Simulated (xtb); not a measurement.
**C2H7NSi (SMILES CC[Si]N) at GFN2-xTB**

Aim: an optimisation with harmonic vibrations of C2H7NSi. 

The calculation is run with xtb 6.7.1.

8 further runs of the same task are left out: 8 set aside as unsound or not needed.

**1. The molecule**

The species is C2H7NSi (11 atoms), meant as a singlet with charge 0. As SMILES, `CC[Si]N`. The coordinates come from a PBE0-D4/def2-TZVP relaxation. This is one conformer, not always the lowest. The run starts from this shape.

Bond lengths: C1–C2 1.521 Å, C2–Si3 1.913 Å, Si3–N4 1.708 Å, C1–H5 1.094 Å, C1–H6 1.093 Å, C1–H7 1.094 Å, C2–H8 1.100 Å, C2–H9 1.100 Å, N4–H10 1.008 Å, N4–H11 1.010 Å. Some angles: C1–C2–Si3 120.9°, C2–Si3–N4 100.1°, C1–C2–H8 110.6°, C1–C2–H9 110.6°, Si3–C2–H8 104.9°, Si3–C2–H9 104.9°, C2–C1–H5 111.6°, C2–C1–H6 112.1°, C2–C1–H7 111.6°, Si3–N4–H10 121.5°.

**2. An optimisation with harmonic vibrations at GFN2-xTB**

Contents of struc.xyz:

```xyz
11

C     -0.44570000     1.12720000     0.09720000
C     -0.36500000    -0.07200000     1.02900000
Si     0.45240000    -1.70510000     0.45900000
N      0.90660000    -1.27430000    -1.12990000
H     -1.01080000     0.89400000    -0.81030000
H     -0.93960000     1.98160000     0.56810000
H      0.54860000     1.46480000    -0.21060000
H     -1.36860000    -0.36270000     1.37230000
H      0.15690000     0.19600000     1.95930000
H      1.37870000    -1.92500000    -1.73720000
H      0.75170000    -0.38180000    -1.57640000
```

Run with:

```bash
xtb struc.xyz --ohess vtight | tee xtb.out
```

Output:

```text
* xtb version 6.7.1
[...]
          :  # basis functions                  29          :
[...]
          :  # electrons                        24          :
[...]
          :  Hamiltonian                  GFN2-xTB          :
[...]
          :  net charge                          0          :
          :  unpaired electrons                  0          :
[...]
   *** convergence criteria satisfied after 13 iterations ***
[...]
   *** GEOMETRY OPTIMIZATION CONVERGED AFTER 6 ITERATIONS ***
[...]
   *** convergence criteria satisfied after 3 iterations ***
[...]
         ::                     SUMMARY                     ::
         :::::::::::::::::::::::::::::::::::::::::::::::::::::
         :: total energy             -12.454113093422 Eh    ::
         :: gradient norm              0.000049319035 Eh/a0 ::
         :: HOMO-LUMO gap              2.827919819818 eV    ::
         ::.................................................::
         :: SCC energy               -12.615717147323 Eh    ::
         :: -> isotropic ES            0.016627325644 Eh    ::
         :: -> anisotropic ES         -0.000933398190 Eh    ::
         :: -> anisotropic XC          0.001468408688 Eh    ::
         :: -> dispersion             -0.006056977033 Eh    ::
         :: repulsion energy           0.161604053902 Eh    ::
         :: add. restraining           0.000000000000 Eh    ::
         :: total charge              -0.000000000000 e     ::
         :::::::::::::::::::::::::::::::::::::::::::::::::::::
[...]
        12        2.0000           -0.3110523              -8.4642 (HOMO)
        13                         -0.2071282              -5.6362 (LUMO)
[...]
     #   Z          covCN         q      C6AA      α(0)
     1   6 C        3.752    -0.082    22.133     6.709
     2   6 C        3.691    -0.147    23.544     6.944
     3  14 Si       1.692     0.341   187.635    29.120
     4   7 N        2.541    -0.403    30.489     8.200
     5   1 H        0.925     0.014     2.823     2.628
     6   1 H        0.924     0.011     2.873     2.651
     7   1 H        0.925     0.014     2.823     2.628
     8   1 H        0.924    -0.012     3.266     2.826
     9   1 H        0.924    -0.011     3.265     2.826
    10   1 H        0.861     0.125     1.581     1.970
    11   1 H        0.860     0.150     1.403     1.855
[...]
molecular dipole:
                 x           y           z       tot (Debye)
 q only:        0.311      -0.738      -0.107
   full:        0.088       0.228      -0.446       1.293
molecular quadrupole (traceless):
[...]
          | TOTAL ENERGY              -12.454113093422 Eh   |
          | TOTAL ENTHALPY            -12.357128538883 Eh   |
          | TOTAL FREE ENERGY         -12.393837082994 Eh   |
          | GRADIENT NORM               0.000049328299 Eh/α |
[...]
```

Standard error:

```text
normal termination of xtb
```

It also wrote xtbopt.xyz:

```text
11
 energy: -12.454113093422 gnorm: 0.000049319035 xtb: 6.7.1
C           -0.44839008670657        1.12438988358925        0.10696649594443
C           -0.37787036073817       -0.06762735042649        1.05833195012185
Si           0.45882300022927       -1.70008224891805        0.43758510627631
N            0.92352902917608       -1.28930775827366       -1.15979164912934
H           -1.01498983649458        0.87467125842444       -0.78983040894477
H           -0.94261777104319        1.97033659176600        0.58619120718887
H            0.54970892396377        1.44776306282717       -0.18776605929526
H           -1.39463544677439       -0.31971913190229        1.37840647445845
H            0.14328933600966        0.24352491989027        1.97013656120388
H            1.39458650360029       -1.94104037296574       -1.76338677577151
H            0.77376648031348       -0.40020915961756       -1.61634302963663
```

Run time: 0.7 s. Hardware: 1 thread of Intel Xeon Platinum 8175M at 2.50GHz (Skylake/Cascade Lake), shared host.

**3. Summary of results**

Level: GFN2-xTB.

```
                      quantity          value
       total energy at the end   -12.45411 Eh
                 dipole moment         1.29 D
                   HOMO energy       -8.46 eV
                   LUMO energy       -5.64 eV
                 HOMO–LUMO gap        2.83 eV
             dispersion energy  -15.90 kJ/mol
mean polarisability (D4 model)     68.4 bohr³
    lowest harmonic wavenumber        24 cm⁻¹
   highest harmonic wavenumber      3518 cm⁻¹
             zero-point energy   235.3 kJ/mol
```

**Reading.** At the final geometry: Bond lengths: C1–C2 1.527 Å, C2–Si3 1.937 Å, Si3–N4 1.714 Å, C1–H5 1.090 Å, C1–H6 1.091 Å, C1–H7 1.090 Å, C2–H8 1.095 Å, C2–H9 1.095 Å, N4–H10 1.005 Å, N4–H11 1.011 Å. Some angles: C1–C2–Si3 118.6°, C2–Si3–N4 102.4°, C1–C2–H8 108.6°, C1–C2–H9 108.6°, Si3–C2–H8 107.5°, Si3–C2–H9 107.5°, C2–C1–H5 111.0°, C2–C1–H6 110.7°, C2–C1–H7 111.0°, Si3–N4–H10 122.1°. All 27 modes are real, though the softest (24 cm⁻¹) is within numerical noise. Mulliken charges run from -0.40 on N4 to +0.34 on Si3.
